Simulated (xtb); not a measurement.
# Si3H6BrF (SMILES F[SiH2][SiH]([SiH3])Br) at 3 levels

Wanted: a comparison of 3 runs (GFN2-xTB, GFN0-xTB, GFN1-xTB) of Si3H6BrF. 

The results are computed with xtb 6.7.1 later snapshot.

2 further runs of the same task are left out: 2 set aside as unsound or not needed.

**1. The structure to begin with**

Si3H6BrF: 11 atoms, total charge 0, spin state singlet. SMILES: `F[SiH2][SiH]([SiH3])Br`. The coordinates come from a GFN2-xTB relaxation. This is one conformer, not always the lowest.

Bond lengths: F1–Si2 1.616 Å, Si2–Si3 2.314 Å, Si3–Si4 2.333 Å, Si3–Br5 2.272 Å, Si2–H6 1.458 Å, Si2–H7 1.458 Å, Si3–H8 1.474 Å, Si4–H9 1.464 Å, Si4–H10 1.463 Å, Si4–H11 1.464 Å. Some angles: F1–Si2–Si3 101.8°, Si2–Si3–Si4 120.6°, Si2–Si3–Br5 105.3°, Si4–Si3–Br5 108.6°, F1–Si2–H6 104.0°, F1–Si2–H7 104.2°, Si3–Si2–H6 118.0°, Si3–Si2–H7 116.0°, Si2–Si3–H8 109.9°, Si4–Si3–H8 111.6°.

**2. Energy and gradient at GFN2-xTB (run 1)**

Contents of geom.xyz:

```xyz
11
start
F     -1.619030     0.939240     1.728270
Si    -0.952960     1.739630     0.492770
Si     0.730530     0.291580    -0.158310
Si     0.347920    -2.007560    -0.251560
Br     1.369860     1.002960    -2.218910
H     -0.567550     3.022160     1.069240
H     -2.048670     1.914110    -0.452980
H      1.972840     0.606470     0.569660
H      0.710930    -2.600340     1.036430
H      1.128640    -2.653310    -1.307070
H     -1.072490    -2.254940    -0.507560
```

On the command line:

```console
xtb geom.xyz --json --grad --gfn 2 > xtb.out 2> xtb.err
```

Standard output:

```text
* xtb version 6.7.1
[...]
          :  # basis functions                  50          :
[...]
          :  # electrons                        32          :
[...]
          :  Hamiltonian                  GFN2-xTB          :
[...]
          :  net charge                          0          :
          :  unpaired electrons                  0          :
[...]
   *** convergence criteria satisfied after 17 iterations ***
[...]
         ::                     SUMMARY                     ::
         :::::::::::::::::::::::::::::::::::::::::::::::::::::
         :: total energy             -17.160247980711 Eh    ::
         :: gradient norm              0.000894157060 Eh/a0 ::
         :: HOMO-LUMO gap              3.667530087185 eV    ::
         ::.................................................::
         :: SCC energy               -17.244735308378 Eh    ::
         :: -> isotropic ES            0.049134361561 Eh    ::
         :: -> anisotropic ES         -0.003960977805 Eh    ::
         :: -> anisotropic XC         -0.008764082039 Eh    ::
         :: -> dispersion             -0.009166596956 Eh    ::
         :: repulsion energy           0.084487327667 Eh    ::
         :: add. restraining           0.000000000000 Eh    ::
         :: total charge              -0.000000000000 e     ::
         :::::::::::::::::::::::::::::::::::::::::::::::::::::
[...]
        16        2.0000           -0.3803976             -10.3511 (HOMO)
        17                         -0.2456184              -6.6836 (LUMO)
[...]
          | TOTAL ENERGY              -17.160247980711 Eh   |
          | GRADIENT NORM               0.000894157060 Eh/α |
          | HOMO-LUMO GAP               3.667530087185 eV   |
           -------------------------------------------------
[...]
```

Standard error:

```text
normal termination of xtb
```

Run time: 0.042 s. Hardware: 1 thread of Arm Neoverse N1, shared host.

**3. Energy and gradient at GFN0-xTB (run 2)**

Contents of start.xyz:

```xyz
11

F     -1.619030     0.939240     1.728270
Si    -0.952960     1.739630     0.492770
Si     0.730530     0.291580    -0.158310
Si     0.347920    -2.007560    -0.251560
Br     1.369860     1.002960    -2.218910
H     -0.567550     3.022160     1.069240
H     -2.048670     1.914110    -0.452980
H      1.972840     0.606470     0.569660
H      0.710930    -2.600340     1.036430
H      1.128640    -2.653310    -1.307070
H     -1.072490    -2.254940    -0.507560
```

On the command line:

```console
xtb --grad --gfn 0 -- start.xyz > out.txt 2> xtb.err
```

Standard output:

```text
* xtb version 6.7.1
[...]
          :  # basis functions                  56          :
[...]
          :  # electrons                        32          :
[...]
 Zeroth order Hamiltonian       ...        0 min,  0.001 sec ( 12.447%)
[...]
         ::                     SUMMARY                     ::
         :::::::::::::::::::::::::::::::::::::::::::::::::::::
         :: total energy             -16.365086083581 Eh    ::
         :: gradient norm              0.025682501665 Eh/a0 ::
         :: HOMO-LUMO gap              2.498946609126 eV    ::
         ::.................................................::
         :: H0 energy                -16.334439568753 Eh    ::
         :: repulsion energy           0.116142841481 Eh    ::
         :: electrostat energy        -0.143429350098 Eh    ::
         :: -> Gsolv                   0.000000000000 Eh    ::
         ::    -> Gsasa                0.000000000000 Eh    ::
         ::    -> Gshift               0.000000000000 Eh    ::
         :: dispersion energy         -0.003360006211 Eh    ::
         :: short-range corr.          0.000000000000 Eh    ::
         :: add. restraining           0.000000000000 Eh    ::
         :: total charge               0.000000000000 e     ::
         :::::::::::::::::::::::::::::::::::::::::::::::::::::
[...]
        16        2.0000           -0.3653799              -9.9425 (HOMO)
        17                         -0.2735453              -7.4435 (LUMO)
[...]
          | TOTAL ENERGY              -16.365086083581 Eh   |
          | GRADIENT NORM               0.025682501665 Eh/α |
          | HOMO-LUMO GAP               2.498946609126 eV   |
           -------------------------------------------------
[...]
```

Standard error:

```text
normal termination of xtb
```

Wall time 0.034 s (1 thread of Arm Neoverse N1, shared host).

**4. Energy and forces at GFN1-xTB (run 3)**

Contents of input.inp:

```
$chrg 0
$spin 0
$scc
   guess=gasteiger
$end
```

Contents of mol.coord:

```
$coord
     -3.059523287553      1.774906365294      3.265956969407  f
     -1.800833407723      3.287424258183      0.931200342432  si
      1.380501625823      0.551006343418     -0.299162542790  si
      0.657473513280     -3.793738578754     -0.475379503911  si
      2.588660229080      1.895319713955     -4.193132195193  br
     -1.072514062031      5.711054704799      2.020570761495  h
     -3.871425219737      3.617143672407     -0.856008139933  h
      3.728127287707      1.146062202802      1.076501384154  h
      1.343462993780     -4.913930430909      1.958568847346  h
      2.132820493298     -5.014029223731     -2.470004325715  h
     -2.026712371400     -4.261219027464     -0.959149391815  h
$end
```

On the command line:

```console
xtb mol.coord -I input.inp --grad --gfn 1 > out.txt 2> xtb.err
```

Standard output:

```text
* xtb version 6.7.1
[...]
          :  # basis functions                  56          :
[...]
          :  # electrons                        32          :
[...]
          :  Hamiltonian                  GFN1-xTB          :
[...]
          :  net charge                          0          :
          :  unpaired electrons                  0          :
[...]
   *** convergence criteria satisfied after 11 iterations ***
[...]
         ::                     SUMMARY                     ::
         :::::::::::::::::::::::::::::::::::::::::::::::::::::
         :: total energy             -17.946530468435 Eh    ::
         :: gradient norm              0.028156979058 Eh/a0 ::
         :: HOMO-LUMO gap              3.328842516967 eV    ::
         ::.................................................::
         :: SCC energy               -18.038181802767 Eh    ::
         :: -> electrostatic           0.019371951065 Eh    ::
         :: repulsion energy           0.096666008266 Eh    ::
         :: dispersion energy         -0.005014673934 Eh    ::
         :: halogen bond corr.         0.000000000000 Eh    ::
         :: add. restraining           0.000000000000 Eh    ::
         :: total charge              -0.000000000000 e     ::
         :::::::::::::::::::::::::::::::::::::::::::::::::::::
[...]
        16        2.0000           -0.3999353             -10.8828 (HOMO)
        17                         -0.2776026              -7.5540 (LUMO)
[...]
          | TOTAL ENERGY              -17.946530468435 Eh   |
          | GRADIENT NORM               0.028156979058 Eh/α |
          | HOMO-LUMO GAP               3.328842516967 eV   |
           -------------------------------------------------
[...]
```

Standard error:

```text
normal termination of xtb
```

Wall time 0.046 s (1 thread of Arm Neoverse N1, shared host).

**5. Overview of the runs**

| run | level | starting guess | energy (Eh) | dipole moment (D) | HOMO energy (eV) | LUMO energy (eV) | wall time |
| --- | --- | --- | --- | --- | --- | --- | --- |
| 1 | GFN2-xTB | – | -17.160248 | 4.19 | -10.35 | -6.68 | 0.042 s |
| 2 | GFN0-xTB | – | -16.365086 | 0.65 | -9.94 | -7.44 | 0.034 s |
| 3 | GFN1-xTB | gasteiger | -17.946530 | 0.50 | -10.88 | -7.55 | 0.046 s |

**6. Summary of results**

| quantity | value |
| --- | --- |
| run 3: total energy | -17.94653 Eh |
| run 3: dipole moment | 0.50 D |
| run 3: HOMO energy | -10.88 eV |
| run 3: LUMO energy | -7.55 eV |
| run 3: HOMO–LUMO gap | 3.33 eV |
| run 3: dispersion energy | -13.17 kJ/mol |
| run 3: largest force on an atom | 0.813 eV/Å |

The dipole moment (its size) runs from 0.50 D (GFN1-xTB) to 4.19 D (GFN2-xTB). The HOMO–LUMO gap runs from 2.50 eV (GFN0-xTB) to 3.67 eV (GFN2-xTB). Force-field and semi-empirical energies have zeros of their own, so their totals don't compare. All runs together took 0.12 s, the longest 0.046 s.
